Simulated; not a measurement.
# interstitial H in Ge: molecular dynamics, part 2 of 3

Purpose: to see whether the interstitial stays in its void or moves on. The start is relaxed first. Runs: 300 steps of 0.5 fs under a Langevin thermostat at 600 K; 300 steps of 0.75 fs under a Langevin thermostat at 840 K. The host cell (diamond) has 16 atoms; the extra atom is the last.

DFT LDA, plane waves, PAW, scalar-relativistic, no spin polarisation. Earlier steps stand in the parts before.

## 5. More of the same log: dynamics from the start

The log, continued (excerpt; [...] marks lines left out):

```text
md step    41: t =    20.50 fs  T =   346.0 K  F+E_penalty+E_count = -67464.76372846 eV  E_kin = 0.760240 eV  (3 SCF iters)
[...]
md step    66: t =    33.00 fs  T =   201.1 K  F+E_penalty+E_count = -67464.51965072 eV  E_kin = 0.441828 eV  (3 SCF iters)
[...]
md step    91: t =    45.50 fs  T =   323.2 K  F+E_penalty+E_count = -67464.76807338 eV  E_kin = 0.710164 eV  (4 SCF iters)
[...]
  atom   3  Ge    -1.73043872     0.65597379    -0.38586409
  atom   4  Ge     0.53303172     1.15256715     0.34551152
  atom   5  Ge     0.93964638     1.01863932    -0.66619470
  atom   6  Ge    -0.24133651    -0.95115117    -0.10561119
  atom   7  Ge     1.24358122    -0.07215279     0.09086037
  atom   8  Ge    -0.10893243    -1.76746653     0.21461678
[...]
--- MD trajectory: 300 steps, t = 0.0 → 150.0 fs ---
  final state: T = 412.6 K   F+E_penalty+E_count = -67464.37119295 eV   E_kin = 0.906594 eV
```

It took 19 min on 4 threads of AMD EPYC 9R45 (Zen 5), shared host; peak memory 2 GiB.

## 6. The trajectory

One step in 16; energies are changes from step 0; msd is the mean square displacement from the start, the centre of mass held:

| time (fs) | T (K) | potential energy change (meV/atom) | msd H (Å²) | msd Ge (Å²) |
| --- | --- | --- | --- | --- |
| 0.0 | 565 | 0.0 | 0.000 | 0.000 |
| 8.0 | 503 | 7.5 | 0.058 | 0.001 |
| 16.0 | 427 | 24.6 | 0.211 | 0.004 |
| 24.0 | 299 | 42.0 | 0.304 | 0.009 |
| 32.0 | 199 | 49.4 | 0.338 | 0.012 |
| 40.0 | 240 | 43.8 | 0.353 | 0.015 |
| 48.0 | 381 | 29.7 | 0.397 | 0.016 |
| 56.0 | 455 | 16.3 | 0.446 | 0.018 |
| 64.0 | 554 | 9.6 | 0.373 | 0.021 |
| 72.0 | 570 | 11.8 | 0.483 | 0.027 |
| 80.0 | 424 | 19.8 | 0.931 | 0.033 |
| 88.0 | 376 | 29.8 | 1.361 | 0.040 |
| 96.0 | 436 | 38.7 | 1.902 | 0.050 |
| 104.0 | 470 | 41.6 | 2.435 | 0.060 |
| 112.0 | 556 | 35.8 | 2.283 | 0.070 |
| 120.0 | 550 | 33.8 | 1.581 | 0.079 |
| 128.0 | 485 | 43.8 | 1.040 | 0.087 |
| 136.0 | 433 | 55.0 | 0.791 | 0.095 |
| 144.0 | 451 | 57.8 | 1.010 | 0.099 |
| 150.0 | 413 | 58.0 | 1.592 | 0.100 |

time (fs), T (K) and a bar:
```
      0.0        565 ##############################
      6.5        532 ###########################
     13.0        493 ########################
     19.5        350 ############
     26.0        251 ####
     32.5        201 
     39.0        221 ##
     45.5        323 ##########
     52.0        420 ##################
     58.5        515 ##########################
     65.0        530 ###########################
     71.5        567 ##############################
     78.5        429 ###################
     85.0        387 ###############
     91.5        421 ##################
     98.0        467 ######################
    104.5        468 ######################
    111.0        512 ##########################
    117.5        542 ############################
    124.0        527 ###########################
    130.5        469 ######################
    137.0        450 ####################
    143.5        455 #####################
    150.0        413 #################
```

Bonds that form or break, judged by distance (formed within 1.15 times the sum of covalent radii and held on average over 12 fs, broken when stretched by half; pairs already stretched at the start don't count as bonds):

| time (fs) | bond | event |
| --- | --- | --- |
| 51.5 | Ge10–H17 | forms |

Pair distribution over the second half of the run:

| r (Å) | g Ge–Ge | g Ge–H |
| --- | --- | --- |
| 0.68 | 0.00 | 0.00 |
| 0.84 | 0.00 | 0.00 |
| 1.00 | 0.00 | 0.00 |
| 1.16 | 0.00 | 0.00 |
| 1.32 | 0.00 | 0.00 |
| 1.48 | 0.00 | 0.00 |
| 1.64 | 0.00 | 3.76 |
| 1.80 | 0.00 | 3.07 |
| 1.96 | 0.00 | 0.66 |
| 2.12 | 0.01 | 0.00 |
| 2.28 | 1.17 | 0.00 |
| 2.44 | 5.38 | 0.00 |
| 2.60 | 1.20 | 0.00 |
| 2.76 | 0.05 | 0.71 |
| 2.92 | 0.00 | 1.15 |
| 3.08 | 0.03 | 1.37 |

First peaks of g(r) that rise above 1 (not always the tallest), and, where a minimum follows, the mean number of second-named atoms round a first-named one up to the next minimum:

| pair | peak (Å) | height | minimum (Å) | neighbours |
| --- | --- | --- | --- | --- |
| Ge–Ge | 2.44 | 5.4 | 2.84 | 3.9 |
| Ge–H | 1.72 | 4.9 | 2.12 | 0.1 |

## 7. Positions and forces

Positions (Å) and forces (eV/Å):

```xyz
17
Lattice="0.000 5.660 5.660 5.660 0.000 5.660 5.660 5.660 0.000" Properties=species:S:1:pos:R:3:forces:R:3 pbc="T T T" time_fs=25.0 T=274 dE=0.7445
Ge    0.081    0.052    0.025   -0.733   -0.568   -0.003
Ge    1.379    1.354    1.446    1.352    1.034    0.516
Ge    2.951    2.827    0.013   -1.373   -0.116   -0.079
Ge    4.390    4.149    1.391   -0.889    1.502   -0.561
Ge    2.820   -0.086    2.866    0.554    1.174   -0.476
Ge    4.290    1.409    4.309   -0.126   -0.852   -1.046
Ge    5.580    2.853    2.857    1.423   -0.605    0.854
Ge    7.081    4.311    4.218   -0.240   -1.368    0.853
Ge    0.015    2.836    2.868   -0.702   -0.440   -0.805
Ge    1.295    4.126    4.379    0.735    0.364   -0.128
Ge    2.893    5.658    2.879    0.285   -0.593   -0.169
Ge    4.280    7.045    4.293    0.291    0.074   -0.083
Ge    2.923    2.784    5.599   -0.933    0.124    1.145
Ge    4.197    4.240    7.051    0.735   -0.053    0.118
Ge    5.714    5.661    5.681   -0.175    0.077    0.388
Ge    7.085    7.084    7.152   -0.072    0.096   -0.432
H     3.212    4.122    3.609   -0.132    0.151   -0.093
17
Lattice="0.000 5.660 5.660 5.660 0.000 5.660 5.660 5.660 0.000" Properties=species:S:1:pos:R:3:forces:R:3 pbc="T T T" time_fs=50.0 T=384 dE=0.4379
Ge    0.113    0.039    0.013   -0.473   -0.074    0.149
Ge    1.393    1.377    1.466    1.140    0.763    0.067
Ge    2.890    2.806   -0.011   -0.815    0.115   -0.106
Ge    4.389    4.182    1.337   -0.781    0.490   -0.089
Ge    2.845   -0.061    2.815   -0.101    0.480    0.340
Ge    4.281    1.363    4.319   -0.306   -0.583   -0.865
Ge    5.537    2.866    2.933    1.190   -0.276   -0.092
Ge    7.033    4.309    4.235    0.351   -0.650    0.539
Ge   -0.031    2.836    2.800   -0.406   -0.267   -0.459
Ge    1.257    4.053    4.402    0.014   -0.331    0.158
Ge    2.949    5.637    2.857    0.507    0.459   -1.036
Ge    4.312    7.057    4.259   -0.137    0.069    0.358
Ge    2.936    2.792    5.623   -0.834   -0.342    1.288
Ge    4.231    4.279    7.019    0.367   -0.107    0.081
Ge    5.706    5.711    5.722    0.381    0.190    0.090
Ge    7.110    7.120    7.221   -0.254    0.030   -0.301
H     2.719    4.150    3.541    0.158    0.033   -0.123
17
Lattice="0.000 5.660 5.660 5.660 0.000 5.660 5.660 5.660 0.000" Properties=species:S:1:pos:R:3:forces:R:3 pbc="T T T" time_fs=75.0 T=530 dE=0.2343
Ge    0.130    0.037    0.014    0.179    0.454   -0.130
Ge    1.502    1.449    1.499   -0.029   -0.168   -0.586
Ge    2.784    2.808   -0.051    0.930   -0.097    0.175
Ge    4.320    4.288    1.244    0.141   -1.120    0.618
Ge    2.868   -0.013    2.806   -0.406   -0.566    0.851
Ge    4.261    1.307    4.284    0.006    0.650    0.044
Ge    5.640    2.873    2.975   -0.645    0.021   -0.864
Ge    7.054    4.229    4.317    0.013    1.173   -0.183
Ge   -0.090    2.771    2.692   -0.032    0.301    0.462
Ge    1.208    3.940    4.443   -0.082   -0.290   -0.172
Ge    3.021    5.640    2.760    0.090    0.827   -0.343
Ge    4.345    7.059    4.247   -0.914    0.157    0.145
Ge    2.891    2.787    5.752   -0.041   -0.621   -0.186
Ge    4.246    4.309    7.018    0.117    0.047    0.035
Ge    5.675    5.779    5.742    1.058   -0.354    0.117
Ge    7.121    7.161    7.260   -0.253   -0.468   -0.174
H     2.388    4.196    3.218   -0.132    0.053    0.191
17
Lattice="0.000 5.660 5.660 5.660 0.000 5.660 5.660 5.660 0.000" Properties=species:S:1:pos:R:3:forces:R:3 pbc="T T T" time_fs=100.0 T=459 dE=0.6945
Ge    0.165    0.082   -0.001    0.005    0.026   -0.293
Ge    1.615    1.500    1.497   -1.010   -0.392   -0.484
Ge    2.761    2.822   -0.104    1.854   -0.734    0.743
Ge    4.287    4.291    1.169    0.972   -1.163    0.543
Ge    2.857   -0.016    2.817   -0.054   -0.805    0.719
Ge    4.222    1.323    4.248    0.465    0.878    0.700
Ge    5.686    2.893    2.979   -1.216    0.173   -0.642
Ge    7.124    4.216    4.369   -1.174    2.003   -1.099
Ge   -0.135    2.729    2.615    0.209    0.034    0.871
Ge    1.140    3.808    4.487   -0.228    0.521   -0.293
Ge    3.091    5.661    2.632   -0.811    0.334    0.678
Ge    4.296    7.044    4.247   -0.396    0.010   -0.149
Ge    2.837    2.752    5.865    0.664   -0.175   -1.268
Ge    4.269    4.339    7.000   -0.131    0.070    0.036
Ge    5.734    5.822    5.765    0.518   -0.562   -0.328
Ge    7.107    7.146    7.298   -0.161   -0.348    0.089
H     1.796    4.619    3.122    0.495    0.130    0.177
17
Lattice="0.000 5.660 5.660 5.660 0.000 5.660 5.660 5.660 0.000" Properties=species:S:1:pos:R:3:forces:R:3 pbc="T T T" time_fs=125.0 T=540 dE=0.6452
Ge    0.192    0.128   -0.023   -0.265   -0.576   -0.436
Ge    1.641    1.499    1.456   -0.898   -0.717    0.275
Ge    2.901    2.782   -0.059   -0.520    0.550   -0.671
Ge    4.302    4.228    1.144    1.679    0.045    0.656
Ge    2.837   -0.074    2.867    0.632    0.503   -0.224
Ge    4.223    1.382    4.248    0.016    0.309    0.742
Ge    5.598    2.959    2.988   -0.282    0.143   -0.525
Ge    7.131    4.345    4.336   -0.567   -0.573    0.310
Ge   -0.203    2.636    2.573    0.667    0.734    0.617
Ge    1.022    3.703    4.542    0.485    0.863   -0.568
Ge    3.129    5.685    2.557   -1.047   -0.510    1.165
Ge    4.205    7.038    4.200    0.889   -0.624    0.305
Ge    2.840    2.739    5.901   -0.005   -0.353   -0.792
Ge    4.285    4.377    6.986   -0.234   -0.341    0.241
Ge    5.807    5.822    5.789   -0.520   -0.057   -0.943
Ge    7.052    7.085    7.380    0.124    0.533    0.051
H     2.374    4.538    3.632   -0.155    0.069   -0.202
17
Lattice="0.000 5.660 5.660 5.660 0.000 5.660 5.660 5.660 0.000" Properties=species:S:1:pos:R:3:forces:R:3 pbc="T T T" time_fs=150.0 T=413 dE=0.9866
Ge    0.230    0.163   -0.048   -0.629   -0.892   -0.731
Ge    1.563    1.466    1.411    0.714   -0.273    0.406
Ge    3.016    2.785   -0.048   -1.730    0.656   -0.386
Ge    4.435    4.190    1.164    0.533    1.153    0.345
Ge    2.843   -0.053    2.908    0.940    1.019   -0.666
Ge    4.248    1.499    4.321   -0.241   -0.951   -0.106
Ge    5.478    3.042    2.990    1.244   -0.072    0.091
Ge    7.114    4.425    4.341   -0.109   -1.768    0.215
Ge   -0.223    2.560    2.542    0.363    1.165    0.641
Ge    0.946    3.690    4.548    0.747    0.567   -0.641
Ge    3.094    5.698    2.580   -0.959   -1.262    0.147
Ge    4.178    7.011    4.171    1.108   -0.697    0.671
Ge    2.883    2.734    5.837   -1.310   -0.009    0.296
Ge    4.273    4.342    6.983   -0.084    0.054    0.296
Ge    5.811    5.804    5.738   -0.905    0.416    0.025
Ge    6.988    7.070    7.446    0.203    1.016   -0.732
H     2.062    4.591    3.363    0.116   -0.121    0.128
```

On run 1: Against a set 600 K the second half averages 467 K with a spread of 53 K (in equilibrium 17 atoms would scatter by about 119 K, over a far longer run); 40 meV/atom has gone into potential energy, and a thermostat that acts over some 200 fs has not made it up in 150 fs. Bonds change: the first event comes at 51.5 fs (Ge10–H17 forms). The interstitial H17 strays up to 1.58 Å from where this run began and ends 1.26 Å from it (the host's drift taken out).

## 8. Run 2

300 steps of 0.75 fs under a Langevin thermostat at 840 K, starting from the last frame of an earlier run, with new velocities.

The input, input.yaml:

```yaml
accuracy: low
crystal:
  lattice:
    - [0.0, 5.66, 5.66]
    - [5.66, 0.0, 5.66]
    - [5.66, 5.66, 0.0]
  atoms:
    - { symbol: Ge, position: [-0.01022627, 0.0016788, 0.03895548] }
    - { symbol: Ge, position: [0.11599992, 0.13328375, 0.14291686] }
    - { symbol: Ge, position: [-0.02462801, 0.01608766, 0.51669368] }
    - { symbol: Ge, position: [0.0811822, 0.12444833, 0.659055] }
    - { symbol: Ge, position: [0.00100135, 0.51282578, -0.01045177] }
    - { symbol: Ge, position: [0.13887455, 0.62455997, 0.12593715] }
    - { symbol: Ge, position: [0.04897186, 0.47923074, 0.48852761] }
    - { symbol: Ge, position: [0.14597046, 0.62108033, 0.63588101] }
    - { symbol: Ge, position: [0.4703811, -0.02135422, -0.01806897] }
    - { symbol: Ge, position: [0.64419757, 0.15927739, 0.00780183] }
    - { symbol: Ge, position: [0.45790544, -0.00216769, 0.54880956] }
    - { symbol: Ge, position: [0.61873442, 0.11817941, 0.61993561] }
    - { symbol: Ge, position: [0.50250194, 0.52878392, -0.0194918] }
    - { symbol: Ge, position: [0.62290825, 0.6107668, 0.14415319] }
    - { symbol: Ge, position: [0.50626086, 0.50748515, 0.51910706] }
    - { symbol: Ge, position: [0.66502167, 0.65060398, 0.58401667] }
    - { symbol: H, position: [0.52056045, 0.07359563, 0.29062577] }
basis:
  ecutwfc: 420.0
kpoints:
  mp_grid: { grid: [3, 3, 3] }
hamiltonian:
  xc: lda
  pseudopotentials: { kind: paw, paw: { folder: soft_1 } }
scf:
  occupations: { method: fermi_dirac, width: 0.05 }
  lower_state_search: "off"
md:
  timestep: 0.75
  n_steps: 300
  ensemble: nvt_langevin
  temperature: 840.0
  initial_velocities: maxwell_boltzmann
  seed: 291133
  friction: 0.02
```

On the command line:

```console
dft run input.yaml --threads 4 --pin off --max-ram 10240MiB --backend cpu --events-out ev --progress --plain --runs-dir out
```

Log (excerpt; [...] marks lines left out):

```text
Warning: md: disabling space-group detection — thermal motion breaks the input geometry's symmetry, so no spatial operation reduces the k-mesh or symmetrises the density; time reversal is kept, so that k and −k are solved as one point where they differ and the mesh holds both, and exact [...]
Warning: <dir> the record states the generating functional pbe (its physics header spells it `PBE`), which answers neither for hamiltonian.xc's functional nor for the lda family's — results may be inconsistent (PPs are generated against a specific XC)
[...]
Warning: RAYON_NUM_THREADS=4 ignored (pool sized by the plan → 4); use --threads N
[...]
[... 1 set-up line as earlier in the session ...]
[...]
md step     0: t =     0.00 fs  T =   790.6 K  F+E_penalty+E_count = -67464.37119272 eV  E_kin = 1.737254 eV  (10 SCF iters)
[...]
md step    10: t =     7.50 fs  T =   726.3 K  F+E_penalty+E_count = -67464.44452286 eV  E_kin = 1.595888 eV  (6 SCF iters)
[...]
md step    20: t =    15.00 fs  T =   953.8 K  F+E_penalty+E_count = -67464.41822435 eV  E_kin = 2.095982 eV  (6 SCF iters)
[...]
md step    30: t =    22.50 fs  T =   901.8 K  F+E_penalty+E_count = -67464.55538294 eV  E_kin = 1.981607 eV  (7 SCF iters)
[...]
md step    38: t =    28.50 fs  T =   712.0 K  F+E_penalty+E_count = -67464.35939031 eV  E_kin = 1.564544 eV  (5 SCF iters)
md step    39: t =    29.25 fs  T =   740.5 K  F+E_penalty+E_count = -67464.34388819 eV  E_kin = 1.627174 eV  (5 SCF iters)
```

## 9. The output, continued: dynamics from the last frame of the run before

Output, continued (excerpt; [...] marks lines left out):

```text
md step    40: t =    30.00 fs  T =   798.2 K  F+E_penalty+E_count = -67464.34697927 eV  E_kin = 1.753976 eV  (6 SCF iters)
[...]
md step    64: t =    48.00 fs  T =   792.2 K  F+E_penalty+E_count = -67463.96239213 eV  E_kin = 1.740776 eV  (4 SCF iters)
[...]
md step    88: t =    66.00 fs  T =   670.5 K  F+E_penalty+E_count = -67464.17211760 eV  E_kin = 1.473392 eV  (6 SCF iters)
[...]
  atom   3  Ge     1.05087795    -1.12503948     0.92546924
  atom   4  Ge    -0.73668957    -1.42146327     1.18715784
  atom   5  Ge    -1.28574253     0.43799551     0.24811372
  atom   6  Ge    -0.89157406    -0.12216050    -1.02452737
  atom   7  Ge    -0.54589143     1.13694367    -0.16026226
  atom   8  Ge    -0.00163345     1.28182174    -1.41349625
[...]
--- MD trajectory: 300 steps, t = 0.0 → 225.0 fs ---
  final state: T = 745.5 K   F+E_penalty+E_count = -67463.72063317 eV   E_kin = 1.638207 eV
```

Run time: 23 min. Hardware: 4 threads of AMD EPYC 9R45 (Zen 5), shared host; peak memory 2 GiB.

(Continued in part 3 of 3.)
